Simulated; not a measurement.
# Al₂ClFH₂ with the probe Br-: a probe moved round a molecule

A grid of calculations on Al₂ClFH₂ (SMILES [F][Al]([AlH2])[Cl]) with the probe Br-, to see where the energy is lowest and how it rises around there.

The runs use an electronic-structure code; RHF/def2-SVPD.

## Step 1: Starting geometry

SMILES `[F][Al]([AlH2])[Cl]`, 6 atoms, charge 0, spin multiplicity 1.

Atoms are counted from 1 here; the program's logs count them from 0.

Bond lengths: F1–Al2 1.699 Å, Al2–Al3 2.593 Å, Al2–Cl4 2.136 Å, Al3–H5 1.599 Å, Al3–H6 1.599 Å. Angles: F1–Al2–Al3 121.2°, F1–Al2–Cl4 115.3°, Al3–Al2–Cl4 123.5°, Al2–Al3–H5 119.4°, Al2–Al3–H6 120.1°, H5–Al3–H6 120.5°.

As a file:

```mol
Al2ClFH2
  3D, bonds by distance, orders not assigned

  6  5  0  0  0  0  0  0  0  0999 V2000
   -1.5603   -1.6773    1.1968 F   0  0
   -0.7519   -0.9532   -0.1100 Al  0  0
    0.8275    1.0724    0.2426 Al  0  0
   -1.1429   -1.8230   -2.0212 Cl  0  0
    1.5295    1.7495   -1.0239 H   0  0
    1.0981    1.6317    1.7157 H   0  0
  1  2  8  0
  2  3  8  0
  2  4  8  0
  3  5  8  0
  3  6  8  0
M  END
```

This geometry comes from a loose relaxation at PBE in a small basis, which is not shown.

## Step 2: Relaxing the molecule

File input.yaml:

```yaml
crystal:
  periodic: [false, false, false]
  atoms:
    - { symbol: F, position_ang: [-1.560332, -1.677308, 1.196778] }
    - { symbol: Al, position_ang: [-0.751901, -0.953249, -0.110036] }
    - { symbol: Al, position_ang: [0.827477, 1.072358, 0.242648] }
    - { symbol: Cl, position_ang: [-1.14288, -1.823019, -2.021151] }
    - { symbol: H, position_ang: [1.529489, 1.749487, -1.023927] }
    - { symbol: H, position_ang: [1.098137, 1.631731, 1.715688] }
basis:
  gaussian: { orbitals: def2-SVPD }
hamiltonian:
  xc: hf
output:
  forces: true
relax:
  f_tol: 0.003
  max_steps: 120
```

Command:

```console
$ dft run input.yaml --threads 1 --pin off --max-ram 2560MiB --backend cpu --events-out ev --progress --plain --runs-dir out
```

The program printed, shortened:

```text
Warning: RAYON_NUM_THREADS=1 ignored (pool sized by the plan → 1); use --threads N
[...]
Functional definition: HF
[...]
1108 factors; integrals over basis functions are off by at most 3.5e-4 eV
[...]
mean field -28400.89395481 eV, -1043.7136020221 hartree, gradient 1.5e-5 eV, S^2 0.000000; 0 other end points of the search recorded, 0 dependent functions left out
[...]
reference -28400.89395481 eV, -1043.7136020221 hartree; 27, 27 occupied and 87, 87 virtual orbitals, 1108 factors
relax step   1: F+E_penalty+E_count = -28400.89395481 eV  Δ(F+E_penalty+E_count) = +0.000e0 eV  max|allowed force component| = 8.354e-1 eV/Å  Δτ_max = 0.0000 Å  (33 SCF iters, accepted)
[...]
relax step   6: F+E_penalty+E_count = -28400.92217724 eV  Δ(F+E_penalty+E_count) = -8.544e-5 eV  max|allowed force component| = 3.519e-3 eV/Å  Δτ_max = 0.0040 Å  (26 SCF iters, accepted)
[...]
relax step   7: F+E_penalty+E_count = -28400.92223045 eV  Δ(F+E_penalty+E_count) = -5.321e-5 eV  max|allowed force component| = 1.999e-3 eV/Å  Δτ_max = 0.0129 Å  (33 SCF iters, accepted)
1108 factors; integrals over basis functions are off by at most 3.5e-4 eV
[...]
mean field -28400.92223045 eV, -1043.7146411325 hartree, gradient 3.5e-5 eV, S^2 0.000000; 1 other end points of the search recorded, 0 dependent functions left out
[...]
reference -28400.92223045 eV, -1043.7146411325 hartree; 27, 27 occupied and 87, 87 virtual orbitals, 1108 factors
Total energy: -28400.92223045 eV, -1043.7146411325 hartree
Atom 0 at    -1.561094    -1.666577     1.158397 Å, force     0.000019     0.001853    -0.000042 eV/Å
Atom 1 at    -0.757743    -0.955194    -0.109477 Å, force    -0.001653    -0.001516    -0.001219 eV/Å
Atom 2 at     0.833972     1.079386     0.245285 Å, force     0.001815    -0.001387    -0.000304 eV/Å
Atom 3 at    -1.152095    -1.851208    -1.996223 Å, force     0.001038    -0.000156     0.001308 eV/Å
Atom 4 at     1.522312     1.768036    -0.999890 Å, force    -0.001151     0.001999     0.000236 eV/Å
Atom 5 at     1.114639     1.625557     1.701908 Å, force    -0.000068    -0.000793     0.000021 eV/Å
Dipole moment:     0.315034     0.403037     0.067362 e Å
```

Wall time 20 s (1 thread of Arm Neoverse V2, shared host); peak memory 0.23 GiB.

Step by step:

```tsv
step	energy from step 1 (eV)	largest force component (eV/Å)
1	0.0000	0.8354
2	-0.0191	0.4297
3	-0.0262	0.2325
4	-0.0281	0.0481
5	-0.0281	0.0212
6	-0.0282	0.0035
7	-0.0283	0.0020
```

Close pairs (by a distance rule), those that changed most:

```tsv
bond	before (Å)	after (Å)	change (Å)
F1–Al2	1.699	1.661	-0.038
Al3–H6	1.599	1.581	-0.018
Al3–H5	1.599	1.581	-0.018
Al2–Al3	2.593	2.607	+0.015
Al2–Cl4	2.136	2.126	-0.010
```

## Step 3: Reference: Br− by itself, as typed

File input.yaml:

```yaml
crystal:
  periodic: [false, false, false]
  atoms:
    - { symbol: Br, position_ang: [0.0, 0.0, 0.0] }
total_charge: -1
basis:
  gaussian: { orbitals: def2-SVPD }
hamiltonian:
  xc: hf
```

Command:

```console
$ dft run input.yaml --threads 1 --pin off --max-ram 2560MiB --backend cpu --events-out ev --progress --plain --runs-dir out
```

The program printed:

```text
Warning: RAYON_NUM_THREADS=1 ignored (pool sized by the plan → 1); use --threads N
Engine: dft, aarch64-unknown-linux-gnu
[... 1 set-up line as earlier in the session ...]
  exchange = exact_x
  correlation = 0
276 factors; integrals over basis functions are off by at most 5.7e-5 eV
mean field evaluation 1: about -69992.2971 eV, gradient 1.3e1 eV
mean field evaluation 2: about -69992.3068 eV, gradient 1.3e1 eV
mean field evaluation 4: about -69992.5089 eV, gradient 2.7e-1 eV
mean field evaluation 8: about -69992.5098 eV, gradient 5.6e-4 eV
mean field -69992.50980079 eV, -2572.1772925519 hartree, gradient 9.8e-6 eV, S^2 0.000000; 0 other end points of the search recorded, 0 dependent functions left out
reference -69992.50980079 eV, -2572.1772925519 hartree; 18, 18 occupied and 23, 23 virtual orbitals, 276 factors
Total energy: -69992.50980079 eV, -2572.1772925519 hartree
```

Run time: 0.13 s. Hardware: 1 thread of Arm Neoverse V2, shared host; peak memory 0.062 GiB.

## Step 4: The grid

The probe is moved over a plane parallel to the molecule's main plane, 2.37 Å above it (x and y are the axes of that plane, centred on the molecule).

The axes are (1) x of the probe's Br atom: 17 values from −4.56 Å; (2) y of the probe's Br atom: 13 values from −3.42 Å.

Nothing else is relaxed (molecule and probe rigid). Energies count from molecule and probe far apart, each relaxed in its own basis (no counterpoise correction). Points are written as (first, second).

The probe Br- moves over a plane: parallel to the molecule's main plane, 2.37 Å above it. The molecule is turned into the frame of its main axes, as the inputs below show.

Of the runs on the grid, 3 are shown in the steps below; the others differ only in the two coordinates.

## Step 5: Point (−1.14 Å, 0.57 Å)

File input.yaml:

```yaml
crystal:
  periodic: [false, false, false]
  atoms:
    - { symbol: F, position_ang: [-0.654425, -1.683383, 1.7e-05] }
    - { symbol: Al, position_ang: [-0.112376, -0.113311, -4.2e-05] }
    - { symbol: Al, position_ang: [2.431703, 0.458168, 1.2e-05] }
    - { symbol: Cl, position_ang: [-1.664902, 1.338526, 1.3e-05] }
    - { symbol: H, position_ang: [2.900768, 1.965962, 0.071047] }
    - { symbol: H, position_ang: [3.506983, -0.698251, -0.072747] }
    - { symbol: Br, position_ang: [-1.14, 0.57, 2.37] }
total_charge: -1
basis:
  gaussian: { orbitals: def2-SVPD }
hamiltonian:
  xc: hf
output:
  forces: true
```

Command:

```console
$ dft run input.yaml --threads 1 --pin off --max-ram 2560MiB --backend cpu --events-out ev --progress --plain --runs-dir out
```

The program printed, shortened:

```text
Warning: RAYON_NUM_THREADS=1 ignored (pool sized by the plan → 1); use --threads N
[...]
[... 1 set-up line as earlier in the session ...]
[...]
1441 factors; integrals over basis functions are off by at most 1.0e-3 eV
[...]
mean field -98392.51335759 eV, -3615.8581730504 hartree, gradient 2.2e-5 eV, S^2 0.000000; 0 other end points of the search recorded, 0 dependent functions left out
[...]
reference -98392.51335759 eV, -3615.8581730504 hartree; 45, 45 occupied and 110, 110 virtual orbitals, 1441 factors
Total energy: -98392.51335759 eV, -3615.8581730504 hartree
Atom 0 at    -0.654425    -1.683383     0.000017 Å, force     0.060057    -0.732136    -0.707106 eV/Å
Atom 1 at    -0.112376    -0.113311    -0.000042 Å, force    -0.366005     0.582396     2.099710 eV/Å
Atom 2 at     2.431703     0.458168     0.000012 Å, force    -0.820764    -0.137051    -0.235387 eV/Å
Atom 3 at    -1.664902     1.338526     0.000013 Å, force    -1.482437     2.109542    -6.098690 eV/Å
Atom 4 at     2.900768     1.965962     0.071047 Å, force     0.295780     0.113623     0.034624 eV/Å
Atom 5 at     3.506983    -0.698251    -0.072747 Å, force     0.377763    -0.022430     0.057276 eV/Å
Atom 6 at    -1.140000     0.570000     2.370000 Å, force     1.935606    -1.913944     4.849573 eV/Å
Dipole moment:     0.609330     0.019647    -0.616218 e Å
```

It took 7.5 s on 1 thread of Arm Neoverse V2, shared host; peak memory 0.39 GiB.

That is 21.2 kcal/mol from the zero.

## Step 6: Point (0.00 Å, −2.28 Å)

Edit input.yaml of step 5 so:

```diff
@@ -9,3 +9,3 @@
     - { symbol: H, position_ang: [3.506983, -0.698251, -0.072747] }
-    - { symbol: Br, position_ang: [-1.14, 0.57, 2.37] }
+    - { symbol: Br, position_ang: [0.0, -2.28, 2.37] }
 total_charge: -1
```

Command:

```console
$ dft run input.yaml --threads 1 --pin off --max-ram 2560MiB --backend cpu --events-out ev --progress --plain --runs-dir out
```

The program printed, shortened:

```text
Warning: RAYON_NUM_THREADS=1 ignored (pool sized by the plan → 1); use --threads N
[...]
[... 1 set-up line as earlier in the session ...]
[...]
1441 factors; integrals over basis functions are off by at most 1.0e-3 eV
[...]
mean field -98393.20900320 eV, -3615.8837375552 hartree, gradient 2.9e-5 eV, S^2 0.000000; 0 other end points of the search recorded, 0 dependent functions left out
[...]
reference -98393.20900320 eV, -3615.8837375552 hartree; 45, 45 occupied and 110, 110 virtual orbitals, 1441 factors
Total energy: -98393.20900320 eV, -3615.8837375552 hartree
Atom 0 at    -0.654425    -1.683383     0.000017 Å, force    -0.771816     0.760896    -3.023099 eV/Å
Atom 1 at    -0.112376    -0.113311    -0.000042 Å, force     0.471216    -1.270381     1.176037 eV/Å
Atom 2 at     2.431703     0.458168     0.000012 Å, force    -0.617358    -0.298991    -0.016804 eV/Å
Atom 3 at    -1.664902     1.338526     0.000013 Å, force    -0.342216     0.415169    -0.128986 eV/Å
Atom 4 at     2.900768     1.965962     0.071047 Å, force     0.246894     0.168944     0.053665 eV/Å
Atom 5 at     3.506983    -0.698251    -0.072747 Å, force     0.191495     0.075949    -0.064042 eV/Å
Atom 6 at     0.000000    -2.280000     2.370000 Å, force     0.821785     0.148414     2.003229 eV/Å
Dipole moment:     0.305611     1.061136    -1.114861 e Å
```

Wall time 6.9 s (1 thread of Arm Neoverse V2, shared host); peak memory 0.39 GiB.

Energy on the map's scale: 5.1 kcal/mol.

## Step 7: The run at (1.14 Å, 0.00 Å)

Edit input.yaml of step 6 so:

```diff
@@ -9,3 +9,3 @@
     - { symbol: H, position_ang: [3.506983, -0.698251, -0.072747] }
-    - { symbol: Br, position_ang: [0.0, -2.28, 2.37] }
+    - { symbol: Br, position_ang: [1.14, 0.0, 2.37] }
 total_charge: -1
```

Command:

```console
$ dft run input.yaml --threads 1 --pin off --max-ram 2560MiB --backend cpu --events-out ev --progress --plain --runs-dir out
```

The program printed, shortened:

```text
Warning: RAYON_NUM_THREADS=1 ignored (pool sized by the plan → 1); use --threads N
[...]
[... 1 set-up line as earlier in the session ...]
[...]
1441 factors; integrals over basis functions are off by at most 1.0e-3 eV
[...]
mean field -98395.27159836 eV, -3615.9595365292 hartree, gradient 2.3e-5 eV, S^2 0.000000; 0 other end points of the search recorded, 0 dependent functions left out
[...]
reference -98395.27159836 eV, -3615.9595365292 hartree; 45, 45 occupied and 110, 110 virtual orbitals, 1441 factors
Total energy: -98395.27159836 eV, -3615.9595365292 hartree
Atom 0 at    -0.654425    -1.683383     0.000017 Å, force    -0.575297    -0.611597    -0.087425 eV/Å
Atom 1 at    -0.112376    -0.113311    -0.000042 Å, force     1.899770     0.203547    -0.080988 eV/Å
Atom 2 at     2.431703     0.458168     0.000012 Å, force    -1.169871    -0.269958    -0.025026 eV/Å
Atom 3 at    -1.664902     1.338526     0.000013 Å, force    -0.837441     0.464673    -0.003086 eV/Å
Atom 4 at     2.900768     1.965962     0.071047 Å, force     0.289390     0.216035    -0.006946 eV/Å
Atom 5 at     3.506983    -0.698251    -0.072747 Å, force     0.347009    -0.062520    -0.049490 eV/Å
Atom 6 at     1.140000     0.000000     2.370000 Å, force     0.046439     0.059819     0.252961 eV/Å
Dipole moment:    -0.138332     0.050848     0.110131 e Å
```

Wall time 7.7 s (1 thread of Arm Neoverse V2, shared host); peak memory 0.39 GiB.

On the map this point reads −42.4 kcal/mol.

## Step 8: Energy over the grid

221 points were computed. Energies in kcal/mol, from molecule and probe far apart, each relaxed in its own basis (no counterpoise correction); the table lists every other line.

| y of the probe's Br atom (Å) ↓, x of the probe's Br atom (Å) → | −4.56 | −3.42 | −2.28 | −1.14 | 0.00 | 1.14 | 2.28 | 3.42 | 4.56 |
| --- | --- | --- | --- | --- | --- | --- | --- | --- | --- |
| 3.42 | 2.3 | 3.4 | 6.6 | 4.9 | −3.4 | −7.5 | −5.6 | −4.0 | −4.3 |
| 2.85 | 2.7 | 5.9 | 16.2 | 14.5 | −3.8 | −11.5 | −7.3 | −4.1 | −5.4 |
| 2.28 | 3.2 | 9.9 | 32.7 | 31.1 | −4.6 | −17.6 | −11.6 | −6.2 | −7.2 |
| 1.71 | 3.7 | 13.7 | 49.2 | 46.1 | −8.2 | −25.8 | −19.9 | −12.5 | −10.1 |
| 1.14 | 4.0 | 14.6 | 52.0 | 43.0 | −16.7 | −34.4 | −28.7 | −20.8 | −13.2 |
| 0.57 | 3.9 | 11.7 | 36.8 | 21.2 | −25.9 | −40.6 | −34.0 | −25.7 | −14.5 |
| 0.00 | 3.6 | 7.4 | 16.9 | 0.0 | −29.8 | −42.4 | −36.2 | −24.9 | −13.0 |
| −0.57 | 3.3 | 4.4 | 5.6 | −5.8 | −26.3 | −38.9 | −34.3 | −20.0 | −10.0 |
| −1.14 | 3.2 | 3.3 | 3.7 | 2.5 | −14.7 | −30.6 | −27.9 | −14.7 | −7.6 |
| −1.71 | 3.3 | 3.4 | 5.5 | 12.9 | −1.1 | −20.6 | −20.3 | −11.1 | −6.3 |
| −2.28 | 3.4 | 3.8 | 6.5 | 14.9 | 5.1 | −12.1 | −13.8 | −8.6 | −5.4 |
| −2.85 | 3.4 | 4.1 | 6.2 | 10.8 | 4.7 | −6.6 | −8.9 | −6.5 | −4.4 |
| −3.42 | 3.4 | 4.1 | 5.3 | 6.8 | 3.0 | −3.3 | −5.5 | −4.7 | −3.5 |

On the same grid, largest force on an atom (eV/Å):

```
y of the probe's Br atom (Å) ↓, x of the probe's Br atom (Å) →  −4.56  −3.42  −2.28  −1.14  0.00  1.14  2.28  3.42  4.56
                                                          3.42    0.8    0.9    1.3    1.3   0.9   0.8   0.9   0.9   0.8
                                                          2.85    0.8    1.1    2.5    2.6   1.1   1.0   1.4   1.3   1.0
                                                          2.28    0.9    1.6    4.4    5.0   1.9   1.2   2.0   1.9   1.2
                                                          1.71    0.9    2.1    6.3    7.4   2.7   1.5   2.2   2.2   1.5
                                                          1.14    0.9    2.2    6.9    8.2   3.0   1.8   1.9   2.1   1.8
                                                          0.57    0.9    1.8    5.6    6.6   2.6   1.9   1.9   2.0   1.8
                                                          0.00    0.8    1.3    3.5    4.1   1.9   1.9   1.7   2.0   1.7
                                                         −0.57    0.8    1.1    1.9    2.8   2.5   1.9   1.6   2.1   1.5
                                                         −1.14    0.7    1.1    1.7    3.9   3.5   1.9   1.6   1.8   1.2
                                                         −1.71    0.7    1.0    1.7    4.3   3.9   1.8   1.3   1.3   1.0
                                                         −2.28    0.7    0.9    1.5    3.5   3.2   1.6   1.2   1.0   0.8
                                                         −2.85    0.6    0.9    1.3    2.3   2.1   1.3   1.0   0.7   0.6
                                                         −3.42    0.6    0.8    1.0    1.5   1.4   1.1   0.9   0.7   0.5
```

## Step 9: Results

```
                       quantity                                                                          value
                   lowest point                      (1.14 Å, 0.00 Å) [nearest 2 Al at 2.71 Å], −42.4 kcal/mol
         highest computed point                             (−1.71 Å, 1.14 Å), 103.5 kcal/mol above the lowest
largest force on an atom (eV/Å)  0.5 at (4.56 Å, −3.42 Å) to 8.8 at (−1.71 Å, 1.14 Å); 1.9 at the lowest point
        time for the whole task                                                27 min on 1 thread, shared host
```

The lowest computed point is at (1.14 Å, 0.00 Å) [nearest 2 Al at 2.71 Å], −42.4 kcal/mol from molecule and probe far apart, each relaxed in its own basis (no counterpoise correction). The grid is coarse, so the lowest point of the scanned range may lie between grid points; coordinates that were held can hide deeper minima. The grid shows no well of another kind. The highest computed point, (−1.71 Å, 1.14 Å) [nearest 1 Cl at 2.38 Å], lies 103.5 kcal/mol above the lowest. Near the minimum the curvatures are about 0.65 and 0.79 eV/Å² along the soft and the stiff direction. Between some neighbouring points the energy changes steeply, from close contacts of the rigid frames or a change of state; the map doesn't tell which. No counterpoise correction was made, so wells between separate parts tend to come out somewhat too deep.
